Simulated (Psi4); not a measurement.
**CuF (fluorocopper): B2PLYP/6-31G(d) (density fitting, density fitting for correlation, spherical functions, sweep point 8)**

What is the vertical ionisation energy of CuF (fluorocopper) at B2PLYP/6-31G* (density fitting, density fitting for correlation, spherical functions, sweep point 8)? 

Program for the calculation: Psi4 1.11.

4 further runs of the same task are left out: 4 set aside as unsound or not needed. Runs told in other sessions of the task aren't counted.

## Step 1: The system as given

CuF: 2 atoms, total charge 0, spin state singlet. As SMILES, `[F][Cu]`. The coordinates come from a PBE0-D4/def2-TZVP relaxation.

Bond lengths: F1–Cu2 1.765 Å.

## Step 2: The energy at B2PLYP/6-31G(d) (density fitting, density fitting for correlation, spherical functions, sweep point 8)

The input, input.in:

```
memory 1.6 GB

molecule m {
  0 1
  F      0.751010    -0.268940     0.377080
  Cu    -0.751010     0.268940    -0.377080
  symmetry c1
}

set puream true
set scf_type df
set num_frozen_docc 6
set dft_radial_points 250
set dft_spherical_points 1202

result, w = energy('b2plyp/6-31G*', return_wfn=True)
print_variables()
```

Launch:

```
$ psi4 -i input.in -o input.out -n 1
```

input.out:

```text
Psi4 1.11 release

   => Loading Basis Set <=

    Name: 6-31G*
    Role: ORBITAL
    Keyword: BASIS

         ---------------------------------------------------------
                                   SCF
                              RKS Reference
                        1 Threads,   1525 MiB Core
         ---------------------------------------------------------

  ==> Geometry <==

    Molecular point group: c1
    Full point group: C_inf_v

    Geometry (in Angstrom), charge = 0, multiplicity = 1:

       Center              X                  Y                   Z               Mass
    ------------   -----------------  -----------------  -----------------  -----------------
         F           -0.000000000000     0.000000000000     1.355474665440    18.998403162730
         CU           0.000000000000    -0.000000000000    -0.409216888458    62.929597720000

  Running in c1 symmetry.

  Rotational constants: A = ************  B =      0.37095  C =      0.37095 [cm^-1]
  Rotational constants: A = ************  B =  11120.89878  C =  11120.89878 [MHz]
  Nuclear repulsion =   78.265944935116750

  Charge       = 0
  Multiplicity = 1
  Electrons    = 38
  Nalpha       = 19
  Nbeta        = 19

  ==> Algorithm <==

  SCF Algorithm Type is DF.
  DIIS enabled.
  MOM disabled.
  Fractional occupation disabled.
  Guess Type is SAD.
  Energy threshold   = 1.00e-06
  Density threshold  = 1.00e-06
  Integral threshold = 1.00e-12

  ==> Primary Basis <==

  Basis Set: 6-31G*
    Blend: 6-31G*
    Number of shells: 18
    Number of basis functions: 48
    Number of Cartesian functions: 54
    Spherical Harmonics?: true
    Max angular momentum: 3

  ==> DFT Potential <==

   => LibXC <=

    Version 7.1.2

   => Composite Functional: B2PLYP <=

    B2PLYP Double Hybrid Exchange-Correlation Functional

    Deriv               =              1
    GGA                 =           TRUE
    Meta                =          FALSE

    Exchange Hybrid     =           TRUE
    MP2 Hybrid          =           TRUE

   => Exchange Functionals <=

    0.4700     XC_GGA_X_B88

   => Exact (HF) Exchange <=

    0.5300               HF

   => Correlation Functionals <=

    0.7300     XC_GGA_C_LYP

   => MP2 Correlation <=

    0.2700       MP2

   => LibXC Density Thresholds  <==

    XC_GGA_C_LYP:  1.00E-14
    XC_GGA_X_B88:  1.00E-15

   => Molecular Quadrature <=

    Radial Scheme          =       TREUTLER
    Pruning Scheme         =           NONE
    Nuclear Scheme         =       TREUTLER

    Blocking Scheme        =         OCTREE
    BS radius alpha        =              1
    Pruning alpha          =              1
    Radial Points          =            250
    Spherical Points       =           1202
    Total Points           =         568244
    Total Blocks           =           4069
    Max Points             =            256
    Max Functions          =             48
    Weights Tolerance      =       1.00E-15

   => Loading Basis Set <=

    Name: (6-31G* AUX)
    Role: JKFIT
    Keyword: DF_BASIS_SCF

  ==> Integral Setup <==

  DFHelper Memory: AOs need 0.007 GiB; user supplied 0.494 GiB.
  SCF_SUBTYPE=INCORE selected. In-core MEM_DF algorithm will be used.
  Using in-core AOs.

  ==> MemDFJK: Density-Fitted J/K Matrices <==

    J tasked:                   Yes
    K tasked:                   Yes
    wK tasked:                   No
    Memory [MiB]:               505
    Algorithm:                 Core
    Schwarz Cutoff:           1E-12
    Mask sparsity (%):       0.4340
    Fitting Condition:        1E-10

   => Auxiliary Basis Set <=

  Basis Set: (6-31G* AUX)
    Blend: CC-PVDZ-JKFIT + DEF2-UNIVERSAL-JKFIT
    Number of shells: 82
    Number of basis functions: 334
    Number of Cartesian functions: 458
    Spherical Harmonics?: true
    Max angular momentum: 6

  Cached 100.0% of DFT collocation blocks in 0.624 [GiB].

  Minimum eigenvalue in the overlap matrix is 7.2132381566E-02.
  Reciprocal condition number of the overlap matrix is 2.6344485537E-02.
    Using symmetric orthogonalization.

  ==> Pre-Iterations <==

  SCF Guess: Superposition of Atomic Densities via on-the-fly atomic UHF (no occupation information).

   -------------------------
    Irrep   Nso     Nmo
   -------------------------
     A         48      48
   -------------------------
    Total      48      48
   -------------------------

  ==> Iterations <==

                           Total Energy        Delta E     RMS |[F,P]|

   @DF-RKS iter SAD: -1736.30516823516041   -1.73631e+03   0.00000e+00
   @DF-RKS iter   1: -1737.28150653638340   -9.76338e-01   6.22568e-02 ADIIS/DIIS
   @DF-RKS iter   2: -1707.58275017098572    2.96988e+01   9.90193e-02 ADIIS/DIIS
   @DF-RKS iter   3: -1738.74965394710102   -3.11669e+01   3.93991e-02 ADIIS/DIIS
   @DF-RKS iter   4: -1739.42001301156483   -6.70359e-01   6.90766e-03 ADIIS/DIIS
   @DF-RKS iter   5: -1739.44145178841154   -2.14388e-02   1.35535e-03 ADIIS/DIIS
   @DF-RKS iter   6: -1739.44258396640907   -1.13218e-03   4.22314e-04 ADIIS/DIIS
   @DF-RKS iter   7: -1739.44270393981083   -1.19973e-04   8.84539e-05 DIIS
   @DF-RKS iter   8: -1739.44271220601263   -8.26620e-06   2.71295e-05 DIIS
   @DF-RKS iter   9: -1739.44271308470343   -8.78691e-07   8.95407e-06 DIIS
   @DF-RKS iter  10: -1739.44271324913734   -1.64434e-07   4.03527e-06 DIIS
   @DF-RKS iter  11: -1739.44271326311809   -1.39808e-08   5.66280e-07 DIIS
  Energy and wave function converged.

  ==> Post-Iterations <==

   Electrons on quadrature grid:
      Ntotal   =   37.9999999856 ; deviation = -1.436e-08

    Orbital Energies [Eh]
    ---------------------

    Doubly Occupied:

       1A   -325.401942     2A    -39.644881     3A    -34.685546
       4A    -34.679793     5A    -34.679793     6A    -25.233571
       7A     -4.588760     8A     -3.018070     9A     -3.000504
      10A     -3.000504    11A     -1.184177    12A     -0.423963
      13A     -0.405296    14A     -0.405296    15A     -0.338909
      16A     -0.338909    17A     -0.329848    18A     -0.329848
      19A     -0.275221

    Virtual:

      20A     -0.055616    21A      0.042182    22A      0.042182
      23A      0.103229    24A      0.194620    25A      0.295552
      26A      0.295552    27A      0.443320    28A      1.422297
      29A      1.422297    30A      1.551981    31A      1.840890
      32A      1.883383    33A      1.883383    34A      1.988868
      35A      2.043050    36A      2.043050    37A      2.200696
      38A      2.200696    39A      2.290640    40A      2.290640
      41A      2.479512    42A      2.537843    43A      2.537843
      44A      2.554926    45A      2.554926    46A      2.872054
      47A      2.872054    48A      3.416973

    Final Occupation by Irrep:
              A
    DOCC [    19 ]
    NA   [    19 ]
    NB   [    19 ]

  @DF-RKS Final Energy: -1739.44271326311809

   => Energetics <=

    Nuclear Repulsion Energy =             78.2659449351167495
    One-Electron Energy =               -2585.2375619940653451
    Two-Electron Energy =                 804.6045461804578736
    DFT Exchange-Correlation Energy =     -37.0756423846274430
    Empirical Dispersion Energy =           0.0000000000000000
    VV10 Nonlocal Energy =                  0.0000000000000000
    Total Energy =                      -1739.4427132631180939

Computation Completed

Properties will be evaluated at   0.000000,   0.000000,   0.000000 [a0]

Properties computed using the SCF density matrix

 Multipole Moments:

 ------------------------------------------------------------------------------------
     Multipole            Electronic (a.u.)      Nuclear  (a.u.)        Total (a.u.)
 ------------------------------------------------------------------------------------

 L = 1.  Multiply by 2.5417464519 to convert [e a0] to [Debye]
 Dipole X            :          0.0000000           -0.0000000            0.0000000
 Dipole Y            :          0.0000000            0.0000000            0.0000000
 Dipole Z            :         -2.6023302            0.6273555           -1.9749747
 Magnitude           :                                                    1.9749747

 ------------------------------------------------------------------------------------

	total time  =         10 seconds =       0.17 minutes

   => Loading Basis Set <=

    Name: (6-31G* AUX)
    Role: RIFIT
    Keyword: DF_BASIS_MP2

	 --------------------------------------------------------
	                          DF-MP2
	      2nd-Order Density-Fitted Moller-Plesset Theory
	              RMP2 Wavefunction,   1 Threads

	 --------------------------------------------------------

   => Auxiliary Basis Set <=

  Basis Set: (6-31G* AUX)
    Blend: CC-PVDZ-RI + DEF2-QZVPP-RI
    Number of shells: 80
    Number of basis functions: 372
    Number of Cartesian functions: 542
    Spherical Harmonics?: true
    Max angular momentum: 6

	 --------------------------------------------------------
	                 NBF =    48, NAUX =   372
	 --------------------------------------------------------
	   CLASS    FOCC     OCC    AOCC    AVIR     VIR    FVIR
	   PAIRS       6      19      13      29      29       0
	 --------------------------------------------------------

	-----------------------------------------------------------
	 ==================> DF-MP2 Energies <====================
	-----------------------------------------------------------
	 Reference Energy          =   -1739.4427132631180939 [Eh]
	 Singles Energy            =      -0.0000000000000000 [Eh]
	 Same-Spin Energy          =      -0.2152327965300456 [Eh]
	 Opposite-Spin Energy      =      -0.4473040131529394 [Eh]
	 Correlation Energy        =      -0.6625368096829851 [Eh]
	 Total Energy              =   -1740.1052500728010273 [Eh]
	-----------------------------------------------------------
	 ================> DF-SCS-MP2 Energies <==================
	-----------------------------------------------------------
	 SCS Same-Spin Scale       =       0.3333333333333333 [-]
	 SCS Opposite-Spin Scale   =       1.2000000000000000 [-]
	 SCS Same-Spin Energy      =      -0.0717442655100152 [Eh]
	 SCS Opposite-Spin Energy  =      -0.5367648157835273 [Eh]
	 SCS Correlation Energy    =      -0.6085090812935425 [Eh]
	 SCS Total Energy          =   -1740.0512223444115989 [Eh]
	-----------------------------------------------------------

    B2PLYP Energy Summary
    ---------------------
    DFT Reference Energy                  = -1739.4427132631180939
    Scaled MP2 Correlation                =    -0.1788849386144060
    @Final double-hybrid DFT total energy = -1739.6215982017324677

	total time  =          0 seconds =       0.00 minutes

  Variable Map:
  ----------------------------------------------------------------------------
  "B2PLYP DOUBLE-HYBRID CORRECTION ENERGY" =>      -0.178884938614
  "B2PLYP TOTAL ENERGY"                    =>   -1739.621598201732
  "CURRENT ENERGY"                         =>   -1739.621598201732
  "CURRENT REFERENCE ENERGY"               =>   -1739.442713263118
  "DD SOLVATION ENERGY"                    =>       0.000000000000
  "DFT FUNCTIONAL TOTAL ENERGY"            =>   -1739.442713263118
  "DFT TOTAL ENERGY"                       =>   -1739.621598201732
  "DFT VV10 ENERGY"                        =>       0.000000000000
  "DFT XC ENERGY"                          =>     -37.075642384627
  "DOUBLE-HYBRID CORRECTION ENERGY"        =>      -0.178884938614
  "GRID ELECTRONS ALPHA"                   =>      18.999999992822
  "GRID ELECTRONS BETA"                    =>      18.999999992822
  "GRID ELECTRONS TOTAL"                   =>      37.999999985644
  "NUCLEAR REPULSION ENERGY"               =>      78.265944935117
  "ONE-ELECTRON ENERGY"                    =>   -2585.237561994065
  "PCM POLARIZATION ENERGY"                =>       0.000000000000
  "PE ENERGY"                              =>       0.000000000000
  "SCF ITERATION ENERGY"                   =>   -1739.442713263118
  "SCF ITERATIONS"                         =>      11.000000000000
  "SCF TOTAL ENERGY"                       =>   -1739.442713263118
  "TWO-ELECTRON ENERGY"                    =>     804.604546180458
  "XC GRID RADIAL POINTS"                  =>     250.000000000000
  "XC GRID SPHERICAL POINTS"               =>    1202.000000000000
  "XC GRID TOTAL POINTS"                   =>  568244.000000000000

  Array Variable Map:
  ----------------------------------------------------------------------------
  "CURRENT DIPOLE"                         =>       0.000000001620 ... -1.974974700362 1 by 3
  "SCF DIPOLE"                             =>       0.000000001620 ... -1.974974700362 1 by 3
  "SCF TOTAL ENERGIES"                     =>   -1736.305168235160 ... -1739.442713263118 1 by 12

    Psi4 run time: 0:00:09.40
```

It took 11 s on 1 thread of Intel Xeon at 2.60GHz (Ice Lake), shared host; peak memory 0.92 GiB.

[end of part 1 of 2]
